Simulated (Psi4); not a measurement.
**r2SCAN/6-311+G(d,p) run of AlCl3 (aluminium trichloride (monomer))**

What is the energy change on altering one bond length of AlCl3 (aluminium trichloride (monomer)) at r2SCAN/6-311+G**? 

Program for the calculation: Psi4 1.11.

### 1 Starting point

AlCl3: 4 atoms, total charge 0, spin state singlet. SMILES: `Cl[Al](Cl)Cl`. Geometry: relaxed at PBE0-D4/def2-TZVP.

Bond lengths: Cl1–Al2 2.069 Å, Al2–Cl3 2.069 Å, Al2–Cl4 2.069 Å. Angles: Cl1–Al2–Cl3 120.0°, Cl1–Al2–Cl4 120.0°, Cl3–Al2–Cl4 120.0°.

### 2 Energy and gradient at r2SCAN/6-311+G(d,p)

calc.py

```python
import psi4

psi4.set_memory(2200000000)
psi4.set_num_threads(1)
psi4.set_output_file('alcl3.out', False)

mol = psi4.geometry("""
0 1
Cl    -2.14493364    -0.20492190     3.26206413
Al     0.00001890     0.00000000    -0.00003779
Cl     3.29182732    -2.08631433    -0.30921589
Cl    -1.14691258     2.29125513    -2.95282935
units bohr
symmetry c1
no_reorient
no_com
""")

options = {'puream': True, 'e_convergence': 1e-09, 'd_convergence': 1e-08, 'scf_type': 'pk', 'dft_radial_points': 99, 'dft_spherical_points': 590}
psi4.set_options(options)

e_tot, wfn = psi4.gradient("r2scan/6-311+G**", molecule=mol, return_wfn=True)
psi4.oeprop(wfn, "LOWDIN_CHARGES", "MULLIKEN_CHARGES", "DIPOLE", title="R2SCAN")
print('gradient / Eh bohr^-1')
print(e_tot.np.round(6))
print(f'energy = {wfn.energy():.10f} Eh')
```

Run with:

```console
$ python calc.py
```

alcl3.out, shortened:

```text
[...]
  Running in c1 symmetry.
[...]
  Nuclear repulsion =  297.623989508481714
[...]
  Multiplicity = 1
[...]
  Nalpha       = 32
  Nbeta        = 32
[...]
    Number of basis functions: 120
[...]
   @RKS iter   1: -1623.06228957642679   -1.25892e-01   4.25381e-03 ADIIS/DIIS
[...]
   @RKS iter   8: -1623.15986770949894   -7.05313e-10   5.88749e-09 DIIS
[...]
    Orbital Energies [Eh]
    ---------------------
    Doubly Occupied:
       1A   -101.226828     2A   -101.226828     3A   -101.226825
       4A    -55.847543     5A     -9.387324     6A     -9.387322
       7A     -9.387315     8A     -7.130499     9A     -7.130498
      10A     -7.130498    11A     -7.126273    12A     -7.126272
      13A     -7.126268    14A     -7.125329    15A     -7.125329
      16A     -7.125326    17A     -4.157414    18A     -2.699119
      19A     -2.693393    20A     -2.693393    21A     -0.813638
      22A     -0.797145    23A     -0.797143    24A     -0.445540
      25A     -0.386410    26A     -0.386408    27A     -0.350943
      28A     -0.333977    29A     -0.333975    30A     -0.328217
      31A     -0.328216    32A     -0.309478
[...]
  @RKS Final Energy: -1623.15986770949894
   => Energetics <=
    Nuclear Repulsion Energy =            297.6239895084817135
    One-Electron Energy =               -2836.6594371414803391
    Two-Electron Energy =                1019.2914624811004387
    DFT Exchange-Correlation Energy =    -103.4158825576010798
    Empirical Dispersion Energy =           0.0000000000000000
    VV10 Nonlocal Energy =                  0.0000000000000000
    Total Energy =                      -1623.1598677094989398
[...]
  -Total Gradient:
     Atom            X                  Y                   Z
    ------   -----------------  -----------------  -----------------
       1        0.000711603543     0.000078695415    -0.001102935740
       2       -0.000001888456    -0.000002275893     0.000006287363
       3       -0.001088994517     0.000698683525     0.000085914285
       4        0.000369008136    -0.000763186656     0.001001145563
[...]
 Multipole Moments:
 ------------------------------------------------------------------------------------
     Multipole            Electronic (a.u.)      Nuclear  (a.u.)        Total (a.u.)
 ------------------------------------------------------------------------------------
 L = 1.  Multiply by 2.5417464519 to convert [e a0] to [Debye]
 Dipole X            :          0.0000969           -0.0000756            0.0000213
 Dipole Y            :         -0.0003255            0.0003213           -0.0000042
 Dipole Z            :          0.0001284           -0.0001701           -0.0000417
 Magnitude           :                                                    0.0000470
[...]
  Mulliken Charges: (a.u.)
   Center  Symbol    Alpha    Beta     Spin     Total
       1    CL     8.53317  8.53317  0.00000 -0.06635
       2    AL     6.40049  6.40049  0.00000  0.19901
       3    CL     8.53316  8.53316  0.00000 -0.06633
       4    CL     8.53317  8.53317  0.00000 -0.06634
   Total alpha = 32.00000, Total beta = 32.00000, Total charge =  0.00000
  Lowdin Charges: (a.u.)
   Center  Symbol    Alpha    Beta     Spin     Total
       1    CL     8.54096  8.54096  0.00000 -0.08192
       2    AL     6.37711  6.37711  0.00000  0.24578
[...]
```

On the terminal:

```text
gradient / Eh bohr^-1
[[ 7.120e-04  7.900e-05 -1.103e-03]
 [-2.000e-06 -2.000e-06  6.000e-06]
 [-1.089e-03  6.990e-04  8.600e-05]
 [ 3.690e-04 -7.630e-04  1.001e-03]]
energy = -1623.1598677095 Eh
```

Wall time 47 s (1 thread of AMD EPYC 7R43 (Zen 3), shared host); peak memory 0.75 GiB.

### 3 The distorted shape, same level

job.json

```json
{
 "schema_name": "qcschema_input",
 "schema_version": 1,
 "molecule": {
  "schema_name": "qcschema_molecule",
  "schema_version": 2,
  "symbols": ["Cl", "Al", "Cl", "Cl"],
  "geometry": [-2.46663872, -0.23565641, 3.75132368, 1.89e-05, 0.0, -3.779e-05, 3.29182732, -2.08631433, -0.30921589, -1.14691258, 2.29125513, -2.95282935],
  "molecular_charge": 0,
  "molecular_multiplicity": 1,
  "fix_symmetry": "c1"
 },
 "driver": "gradient",
 "model": {
  "method": "r2scan",
  "basis": "6-311+G**"
 },
 "keywords": {
  "puream": true,
  "e_convergence": 1e-09,
  "d_convergence": 1e-08,
  "scf_type": "pk",
  "dft_radial_points": 99,
  "dft_spherical_points": 590
 }
}
```

Run with:

```console
$ psi4 --qcschema job.json -n 1 --memory 2200MB
```

stdout, shortened:

```text
[...]
  Running in c1 symmetry.
[...]
  Nuclear repulsion =  284.232422078956404
[...]
  Multiplicity = 1
[...]
  Nalpha       = 32
  Nbeta        = 32
[...]
    Number of basis functions: 120
[...]
   @RKS iter   1: -1623.04485995321443   -2.38930e-01   4.17367e-03 ADIIS/DIIS
[...]
   @RKS iter  10: -1623.13990660049922   -7.50333e-12   7.75017e-09 DIIS
[...]
  @RKS Final Energy: -1623.13990660049922
   => Energetics <=
    Nuclear Repulsion Energy =            284.2324220789564038
    One-Electron Energy =               -2809.6427668209898911
    Two-Electron Energy =                1005.6111068969962616
    DFT Exchange-Correlation Energy =    -103.3406687554621044
    Empirical Dispersion Energy =           0.0000000000000000
    VV10 Nonlocal Energy =                  0.0000000000000000
    Total Energy =                      -1623.1399066004992164
[...]
 Multipole Moments:
 ------------------------------------------------------------------------------------
     Multipole            Electronic (a.u.)      Nuclear  (a.u.)        Total (a.u.)
 ------------------------------------------------------------------------------------
 L = 1.  Multiply by 2.5417464519 to convert [e a0] to [Debye]
 Dipole X            :          0.3283706           -0.0099814            0.3183892
 Dipole Y            :          0.0313638           -0.0009528            0.0304110
 Dipole Z            :         -0.4994025            0.0151806           -0.4842219
 Magnitude           :                                                    0.5803166
[...]
  -Total Gradient:
     Atom            X                  Y                   Z
    ------   -----------------  -----------------  -----------------
       1       -0.030970557475    -0.002958702709     0.047100823305
       2        0.028163225845     0.002690658382    -0.042832155810
       3        0.001885333677    -0.000303764336    -0.001920320876
       4        0.000990649090     0.000578382784    -0.002452768326
[...]
```

The result, in JSON:

```text
{
 "driver": "gradient",
 "model": {
  "method": "r2scan",
  "basis": "6-311+G**"
 },
 "success": true,
 "return_result": [-0.030970557475251306, -0.0029587027094269587, 0.047100823305456174, 0.028163225844560713, 0.0026906583822819616, -0.04283215580998532, 0.001885333676989731, -0.00030376433560237726, -0.0019203208763135388, 0.0009906490901592513, 0.0005783827839830891, -0.0024527683259270294],
 "properties": {
  "calcinfo_nbasis": 120,
  "calcinfo_nmo": 120,
  "calcinfo_nalpha": 32,
  "calcinfo_nbeta": 32,
  "calcinfo_natom": 4,
  "nuclear_repulsion_energy": 284.2324220789564,
  "return_energy": -1623.1399066004992,
  "return_gradient": [-0.030970557475251306, -0.0029587027094269587, 0.047100823305456174, 0.028163225844560713, 0.0026906583822819616, -0.04283215580998532, 0.001885333676989731, -0.00030376433560237726, -0.0019203208763135388, 0.0009906490901592513, 0.0005783827839830891, -0.0024527683259270294],
  "scf_one_electron_energy": -2809.64276682099,
  "scf_two_electron_energy": 1005.6111068969963,
  "scf_xc_energy": -103.3406687554621,
  "scf_dipole_moment": [0.318389164259667, 0.03041102903717019, -0.484221937365128],
  "scf_total_energy": -1623.1399066004992,
  "scf_total_gradient": [-0.030970557475251306, -0.0029587027094269587, 0.047100823305456174, 0.028163225844560713, 0.0026906583822819616, -0.04283215580998532, 0.001885333676989731, -0.00030376433560237726, -0.0019203208763135388, 0.0009906490901592513, 0.0005783827839830891, -0.0024527683259270294],
  "scf_iterations": 10
 }
}
```

Wall time 52 s (1 thread of AMD EPYC 7R43 (Zen 3), shared host); peak memory 0.76 GiB.

### 4 Outcome

At r2SCAN/6-311+G**:

| quantity | value |
| --- | --- |
| first shape: total energy | -1623.15987 Eh |
| first shape: dipole moment | 0.00 D |
| first shape: HOMO energy | -8.42 eV |
| first shape: LUMO energy | -2.03 eV |
| first shape: HOMO–LUMO gap | 6.39 eV |
| first shape: largest force on an atom | 0.068 eV/Å |
| distorted shape: total energy | -1623.13991 Eh |
| distorted shape: dipole moment | 1.48 D |
| distorted shape: HOMO energy | -8.08 eV |
| distorted shape: LUMO energy | -2.96 eV |
| distorted shape: HOMO–LUMO gap | 5.13 eV |
| distorted shape: largest force on an atom | 2.903 eV/Å |
| energy change with the Cl1–Al2 bond stretched from 2.069 to 2.379 Å | 0.543 eV |

**Reading.** With the Cl1–Al2 bond stretched from 2.069 to 2.379 Å the energy rises by 0.54 eV (52.4 kJ/mol). The first shape isn't relaxed at this level, so the change isn't measured from a minimum.
